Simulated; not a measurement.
I need a ladder of methods at one geometry of C2H7NOSi, SMILES O[SiH]1CNC1. Use the program through its Python package. Settings (for the species named): HSE06, cc-pVDZ basis, multiplicity 1. The script varies functional: hse06, blyp, cam_b3lyp, r2scan0, pbe0.

| atom | x (Å) | y (Å) | z (Å) |
| --- | --- | --- | --- |
| O | -1.5168 | 0.9012 | 1.1398 |
| Si | -0.2404 | 0.8906 | 0.1379 |
| C | -0.2344 | -0.4959 | -1.1549 |
| N | 0.5326 | -1.3583 | -0.1508 |
| C | 1.1438 | -0.3099 | 0.5981 |
| H | -2.2494 | 1.6084 | 0.8916 |
| H | 0.1783 | 2.2431 | -0.3447 |
| H | 0.4579 | -0.2558 | -2.0207 |
| H | -1.1739 | -0.8369 | -1.4373 |
| H | -0.1957 | -1.9150 | 0.4420 |
| H | 1.2347 | -0.5064 | 1.7058 |
| H | 2.1402 | -0.0203 | 0.2272 |

`methods_c2h7nosi.py`:
```python
from pathlib import Path
import warnings

import dft as az
import numpy as np


def main() -> None:
    warnings.simplefilter("ignore", az.DeckWarning)

    geometry_ang = [
        ("O", (-1.5168, 0.9012, 1.1398)),
        ("Si", (-0.2404, 0.8906, 0.1379)),
        ("C", (-0.2344, -0.4959, -1.1549)),
        ("N", (0.5326, -1.3583, -0.1508)),
        ("C", (1.1438, -0.3099, 0.5981)),
        ("H", (-2.2494, 1.6084, 0.8916)),
        ("H", (0.1783, 2.2431, -0.3447)),
        ("H", (0.4579, -0.2558, -2.0207)),
        ("H", (-1.1739, -0.8369, -1.4373)),
        ("H", (-0.1957, -1.915, 0.442)),
        ("H", (1.2347, -0.5064, 1.7058)),
        ("H", (2.1402, -0.0203, 0.2272)),
    ]
    geometry = az.Crystal.molecule()
    for symbol, xyz in geometry_ang:
        geometry = geometry.atom(symbol, xyz)

    model = geometry.calculation().basis(gaussian="cc-pVDZ")

    print("functional    E (Ha)        dipole (D)   HOMO (eV)  LUMO (eV)")
    for name in ["hse06", "blyp", "cam_b3lyp", "r2scan0", "pbe0"]:
        rep = model.functional(name).forces().orbitals().run(runs_dir="runs").report
        lines = Path(rep["orbitals_path"]).read_text().splitlines()
        field_of = lambda key: [line.split("=")[1].strip() for line in lines if line.startswith(key)]
        orbitals = [(27.211386 * float(e), s, float(n)) for e, s, n in zip(field_of("Ene="), field_of("Spin="), field_of("Occup="))]
        homo = max(e for e, _, n in orbitals if n > 0.5)
        lumo = min(e for e, _, n in orbitals if n < 0.5)
        dipole = 4.803205 * np.linalg.norm(rep["charge_distribution"]["dipole_moment_e_ang"])
        print(f"{name:10s} {rep['free_energy_ev'] / 27.211386246:14.6f} {dipole:9.3f} {homo:11.3f} {lumo:10.3f}")


if __name__ == "__main__":
    main()
```

```console
$ python methods_c2h7nosi.py
functional    E (Ha)        dipole (D)   HOMO (eV)  LUMO (eV)
hse06         -499.492125     2.418      -5.299      0.189
blyp          -499.772866     2.255      -4.169     -0.411
cam_b3lyp     -499.770263     2.537      -7.025      1.546
r2scan0       -499.698097     2.520      -5.878      0.940
pbe0          -499.509297     2.423      -5.701      0.572
```

Caveats:
- The settings weren't tested for convergence.
- The geometry is a force-field or estimated start, not a minimum of this method, and the basis set is short of its limit. A lower total doesn't mark the better method: functionals have no common bound, and MP2 and coupled cluster aren't variational.
- Levels such as HOMO and LUMO are orbital energies: with these approximate functionals they aren't the ionisation energy and electron affinity, and their gap isn't the fundamental gap.
- For Al to Cl the sets with a tight d function, cc-pV(X+d)Z, are usual.
- hse06 follows the composition of plane-wave codes, whose totals differ by tens of mHa, up to about 0.1 Ha, from the form usual in Gaussian-basis programs (wpbeh).
- Run time: 55 s on 1 thread of Arm Neoverse N1 (shared host), peak memory 0.33 GiB.
